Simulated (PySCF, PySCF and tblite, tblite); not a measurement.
# C6H10N2: a path driven as rotation about a bond, and NMR exchange

How fast is rotation about a bond in C6H10N2 (`C/C(=C/C#N)N(C)C`), and when do the exchanging lines merge?

Programs: PySCF 2.14.0 with density-fitted response routines of our own, and tblite 0.8.0. All values are computed, except where a source is named. Atoms count from 0 throughout.

### 1 The molecule as given

18 atoms, charge 0, multiplicity 1; geometry from: force field or distance geometry start.

Bonds of the start (Å): C0–C1 1.53, C0–H10 1.09, C0–H8 1.10, C0–H9 1.09, C1–C2 1.35, C1–N5 1.41, C2–C3 1.42, C2–H11 1.08, C3–N4 1.17, C6–H12 1.09, C6–H13 1.10, C6–H14 1.10, C7–H15 1.11, C7–H16 1.10, C7–H17 1.09, N5–C6 1.46, N5–C7 1.46.

### 2 GFN2-xTB relaxation, start minimum

The job: settings as JSON, then the geometry in Å.

```
{"job": {"xc": "GFN2-xTB", "basis": "xTB", "kind": "relax"}, "charge": 0, "multiplicity": 1}
C      1.504700    -0.231500    -1.353900
C      0.587900     0.396900    -0.306100
C      0.874800     1.671600     0.030000
C      0.202800     2.467500     0.998100
N     -0.323600     3.128500     1.802400
N     -0.428600    -0.434800     0.218000
C     -1.629300     0.080600     0.879600
C     -0.437000    -1.881800     0.010200
H      0.902500    -0.674500    -2.155400
H      2.125100    -1.005500    -0.906300
H      2.159200     0.501900    -1.824600
H      1.681200     2.185400    -0.464100
H     -2.020700     0.966200     0.380700
H     -1.411700     0.314100     1.927300
H     -2.445200    -0.650000     0.872900
H     -1.075100    -2.392100     0.758700
H     -0.832300    -2.112900    -0.987400
H      0.556600    -2.323200     0.108300
```

Run with:

```bash
OMP_NUM_THREADS=1 python ens_run.py task.json out
```

This one command runs the whole study; its stages follow in the order run.

The program printed:

```text
step      E/eV     max force
  0    -645.72112    1.918
  1    -645.74302    4.018
  2    -645.79231    1.679
  3    -645.83386    0.703
  4    -645.86194    0.410
  5    -645.90562    0.668
  6    -645.91545    0.369
  7    -645.92575    0.318
  8    -645.93016    0.289
  9    -645.93319    0.159
 10    -645.93601    0.153
 11    -645.94046    0.302
 12    -645.94529    0.344
 13    -645.94914    0.205
 14    -645.95139    0.110
 15    -645.95294    0.112
 16    -645.95423    0.139
 17    -645.95511    0.080
 18    -645.95567    0.062
 19    -645.95617    0.083
 20    -645.95670    0.112
 21    -645.95719    0.086
 22    -645.95763    0.067
 23    -645.95810    0.075
 24    -645.95870    0.108
 25    -645.95938    0.119
 26    -645.95995    0.069
 27    -645.96036    0.044
 28    -645.96070    0.057
 29    -645.96099    0.069
 30    -645.96119    0.039
 31    -645.96130    0.028
 32    -645.96139    0.038
 33    -645.96155    0.058
 34    -645.96178    0.073
 35    -645.96204    0.061
 36    -645.96225    0.037
 37    -645.96243    0.041
 38    -645.96266    0.056
 39    -645.96298    0.063
 40    -645.96335    0.063
 41    -645.96364    0.051
 42    -645.96384    0.033
 43    -645.96403    0.037
 44    -645.96425    0.048
 45    -645.96444    0.042
 46    -645.96455    0.023
 47    -645.96461    0.021
 48    -645.96467    0.019
 49    -645.96472    0.024
 50    -645.96476    0.025
 51    -645.96480    0.022
 52    -645.96485    0.019
 53    -645.96491    0.021
 54    -645.96498    0.022
 55    -645.96505    0.023
 56    -645.96511    0.023
 57    -645.96519    0.022
 58    -645.96527    0.022
 59    -645.96532    0.017
 60    -645.96535    0.014
 61    -645.96538    0.015
 62    -645.96542    0.016
 63    -645.96545    0.012
 64    -645.96547    0.006
 65    -645.96548    0.006
 66    -645.96548    0.006
 67    -645.96549    0.018
 68    -645.96550    0.012
 69    -645.96550    0.008
 70    -645.96551    0.006
 71    -645.96552    0.008
 72    -645.96552    0.006
 73    -645.96553    0.005
 74    -645.96553    0.006
 75    -645.96554    0.005
 76    -645.96554    0.008
 77    -645.96555    0.009
 78    -645.96556    0.008
 79    -645.96558    0.011
 80    -645.96560    0.012
 81    -645.96563    0.014
 82    -645.96566    0.014
 83    -645.96568    0.009
 84    -645.96569    0.007
 85    -645.96570    0.009
 86    -645.96571    0.008
 87    -645.96572    0.005
 88    -645.96572    0.004
 89    -645.96573    0.006
 90    -645.96573    0.009
 91    -645.96574    0.009
 92    -645.96575    0.008
 93    -645.96575    0.009
 94    -645.96576    0.009
 95    -645.96577    0.013
 96    -645.96578    0.011
 97    -645.96579    0.006
 98    -645.96580    0.007
 99    -645.96580    0.010
100    -645.96581    0.013
101    -645.96582    0.011
102    -645.96583    0.006
103    -645.96583    0.004
104    -645.96583    0.005
105    -645.96584    0.006
106    -645.96584    0.004
107    -645.96584    0.003
108    -645.96585    0.004
109    -645.96585    0.007
110    -645.96585    0.008
111    -645.96586    0.005
112    -645.96586    0.003
113    -645.96586    0.002
```

The energy fell by 0.245 eV, and the atoms moved 0.13 Å (root mean square).

### 3 Relaxed scan, rotation

The job: settings as JSON, then the geometry in Å.

```
{"job": {"xc": "GFN2-xTB", "basis": "xTB", "coordinate": [["t", [0, 1, 2, 3], 0.25], ["t", [0, 1, 2, 11], 0.25], ["t", [5, 1, 2, 3], 0.25], ["t", [5, 1, 2, 11], 0.25]], "kind": "drive"}, "charge": 0, "multiplicity": 1}
C      1.516015    -0.280594    -1.291703
C      0.567047     0.347932    -0.310942
C      0.754072     1.653358     0.019557
C      0.073789     2.423615     0.960713
N     -0.415962     3.126032     1.732358
N     -0.425885    -0.442096     0.172475
C     -1.528993     0.114582     0.917072
C     -0.467502    -1.862629    -0.071722
H      0.973754    -0.817640    -2.067878
H      2.183425    -0.982852    -0.791630
H      2.129328     0.482308    -1.762396
H      1.558159     2.191621    -0.463926
H     -1.816479     1.079645     0.499880
H     -1.273786     0.262493     1.970506
H     -2.383655    -0.556887     0.851237
H     -1.014533    -2.344953     0.737357
H     -0.971165    -2.098841    -1.016955
H      0.533613    -2.288777    -0.095660
```

The program printed:

```text
point  coordinate     E/eV
  0    -72.400     -645.90934
  1    -58.400     -645.75214
  2    -44.500     -645.46951
  3    -30.400     -645.07464
  4    -15.700     -644.59623
  5      0.000     -644.10885
  6     23.400     -644.74844
  7     37.500     -645.25868
  8     51.500     -645.61637
  9     65.400     -645.85886
 10     79.300     -645.98234
 11     93.200     -645.98920
```

The highest point is number 5, 41.5 kcal/mol above the first.

### 4 Nudged elastic band, leg 1

The job, as its differences from that of step 3:

```diff
@@ -1,2 +1,2 @@
-{"job": {"xc": "GFN2-xTB", "basis": "xTB", "coordinate": [["t", [0, 1, 2, 3], 0.25], ["t", [0, 1, 2, 11], 0.25], ["t", [5, 1, 2, 3], 0.25], ["t", [5, 1, 2, 11], 0.25]], "kind": "drive"}, "charge": 0, "multiplicity": 1}
+{"job": {"xc": "GFN2-xTB", "basis": "xTB", "kind": "neb"}, "charge": 0, "multiplicity": 1}
 C      1.516015    -0.280594    -1.291703
```

The program printed:

```text
image   E - E0 / eV
  0       0.0000
  1       0.3293
  2       1.8428
  3       0.7755
  4       0.1935
  5       0.0138
  6      -0.0406
```

The run did not converge, so its numbers are no properties of the molecule.

### 5 Saddle search, leg 1

The job: settings as JSON, then the geometry in Å.

```
{"job": {"xc": "GFN2-xTB", "basis": "xTB", "kind": "saddle"}, "charge": 0, "multiplicity": 1}
C      1.630111    -0.254403    -1.137072
C      0.434347     0.399478    -0.537701
C      0.454568     1.803958    -0.246506
C      0.659546     1.994164     1.110443
N      1.047763     2.179960     2.188849
N     -0.536440    -0.372614    -0.050578
C     -1.692036     0.208219     0.590744
C     -0.445756    -1.815510     0.060573
H      1.386449    -1.094575    -1.787592
H      2.263259    -0.607109    -0.320504
H      2.197058     0.487415    -1.695292
H     -0.148748     2.562289    -0.707231
H     -1.870761     1.201688     0.179591
H     -1.533722     0.315118     1.667537
H     -2.557129    -0.429854     0.409695
H     -0.978061    -2.148285     0.950631
H     -0.898858    -2.287686    -0.815727
H      0.588412    -2.142254     0.140141
```

The program printed:

```text
step      E/eV     max force
  0    -644.10885   0.9106
  1    -644.08665   0.8474
  2    -644.01705   0.7788
  3    -643.90318   0.7251
  4    -643.89875   0.8116
  5    -643.93036   0.9402
  6    -643.94840   0.3929
  7    -643.96046   0.2291
  8    -643.96778   0.2740
  9    -643.97246   0.6692
 10    -643.97134   0.2436
 11    -643.97661   0.0549
 12    -643.98279   0.1002
 13    -643.97943   0.0262
 14    -643.98302   0.0415
 15    -643.98674   0.0463
 16    -643.98941   0.0486
 17    -643.99220   0.0619
 18    -643.99525   0.0617
 19    -644.00103   0.0813
 20    -644.00609   0.1556
 21    -644.00334   0.0431
 22    -644.00616   0.0405
 23    -644.01108   0.0652
 24    -644.01625   0.0850
 25    -644.02163   0.0994
 26    -644.02653   0.0808
 27    -644.03215   0.1601
 28    -644.02890   0.0625
 29    -644.03183   0.0741
 30    -644.03455   0.0916
 31    -644.03735   0.0733
 32    -644.04010   0.1120
 33    -644.04165   0.1271
 34    -644.04208   0.0461
 35    -644.04168   0.1406
 36    -644.04228   0.0088
 37    -644.04232   0.0116
 38    -644.04234   0.0059
 39    -644.04234   0.0037
lowest wavenumbers (cm-1): -1688.6 62.2 81.2 107.2 154.7 183.4
```

Point group C1; 1 imaginary mode, 1689i cm⁻¹, carried by H11, C3. Steps downhill from it reached both ends.

### 6 Shieldings, start: BHandHLYP/pcSseg-1

The job: settings as JSON, then the geometry in Å.

```
{"job": {"kind": "nmr", "xc": "BHandHLYP", "basis": "pcSseg-1", "pop": false}, "charge": 0, "multiplicity": 1}
C      1.516015    -0.280594    -1.291703
C      0.567047     0.347932    -0.310942
C      0.754072     1.653358     0.019557
C      0.073789     2.423615     0.960713
N     -0.415962     3.126032     1.732358
N     -0.425885    -0.442096     0.172475
C     -1.528993     0.114582     0.917072
C     -0.467502    -1.862629    -0.071722
H      0.973754    -0.817640    -2.067878
H      2.183425    -0.982852    -0.791630
H      2.129328     0.482308    -1.762396
H      1.558159     2.191621    -0.463926
H     -1.816479     1.079645     0.499880
H     -1.273786     0.262493     1.970506
H     -2.383655    -0.556887     0.851237
H     -1.014533    -2.344953     0.737357
H     -0.971165    -2.098841    -1.016955
H      0.533613    -2.288777    -0.095660
```

The program printed:

```text
coarse grid: 14840 points
cycle   1  E = -343.7413817250  dE =  1.379e+00  |g| = 5.149e-01  |ddm| = 3.784e+00
cycle   2  E = -343.6866786651  dE =  5.470e-02  |g| = 7.695e-01  |ddm| = 1.276e+00
cycle   3  E = -343.8188193147  dE = -1.321e-01  |g| = 8.081e-02  |ddm| = 7.818e-01
cycle   4  E = -343.8199005209  dE = -1.081e-03  |g| = 5.433e-02  |ddm| = 1.080e-01
cycle   5  E = -343.8205763484  dE = -6.758e-04  |g| = 1.463e-02  |ddm| = 5.468e-02
cycle   6  E = -343.8206253780  dE = -4.903e-05  |g| = 2.514e-03  |ddm| = 1.379e-02
cycle   7  E = -343.8206276274  dE = -2.249e-06  |g| = 1.109e-03  |ddm| = 4.002e-03
final grid: 142952 points
cycle   8  E = -343.8630150315  dE = -2.308e-05  |g| = 3.586e-03  |ddm| = 1.851e-02
cycle   9  E = -343.8630155527  dE = -5.212e-07  |g| = 3.410e-03  |ddm| = 5.671e-03
cycle  10  E = -343.8630181604  dE = -2.608e-06  |g| = 8.300e-04  |ddm| = 3.153e-03
cycle  11  E = -343.8630182997  dE = -1.393e-07  |g| = 2.438e-04  |ddm| = 7.420e-04
cycle  12  E = -343.8630183101  dE = -1.038e-08  |g| = 1.143e-04  |ddm| = 2.827e-04
cycle  13  E = -343.8630183129  dE = -2.880e-09  |g| = 1.788e-05  |ddm| = 9.059e-05
cycle  14  E = -343.8630183130  dE = -1.023e-10  |g| = 6.937e-06  |ddm| = 2.884e-05
converged SCF energy = -343.8630183130

GIAO shielding tensors (ppm)
atom      isotropic    diamagn.    paramagn.     s11        s22        s33       span
  0 C      162.510     247.705     -85.196    146.852    158.381    182.297     35.445
  1 C       17.234     253.438    -236.205    -95.482     12.137    135.046    230.528
  2 C      121.633     255.099    -133.465     57.125    150.937    156.839     99.714
  3 C       59.480     259.208    -199.728    -62.346    -54.000    294.784    357.130
  4 N      -46.231     341.487    -387.718   -223.579   -137.380    222.266    445.845
  5 N      178.030     334.547    -156.518     95.989    192.246    245.854    149.865
  6 C      143.157     246.507    -103.350    122.059    132.183    175.229     53.170
  7 C      146.658     244.582     -97.924    122.787    135.155    182.033     59.245
  8 H       30.140      30.577      -0.438     25.722     29.343     35.353      9.630
  9 H       29.801      29.919      -0.119     26.077     28.029     35.296      9.218
 10 H       30.133      29.481       0.652     25.406     29.670     35.322      9.916
 11 H       28.116      30.340      -2.224     22.809     29.870     31.670      8.862
 12 H       27.836      32.528      -4.691     22.909     27.685     32.915     10.006
 13 H       28.053      32.057      -4.004     24.129     26.182     33.847      9.719
 14 H       29.353      31.379      -2.026     24.822     28.454     34.783      9.962
 15 H       29.364      30.534      -1.169     24.844     27.977     35.272     10.427
 16 H       28.780      30.317      -1.537     24.596     26.279     35.465     10.869
 17 H       28.951      31.156      -2.206     24.127     28.518     34.206     10.079
```

Run time: 50 s. Hardware: 1 thread of Intel Xeon Platinum 8259CL at 2.50GHz, shared host; peak memory 0.85 GiB.

This run: HOMO -6.90 eV, LUMO 0.83 eV; dipole 6.52 D.

(Part 1 of 2 ends here.)
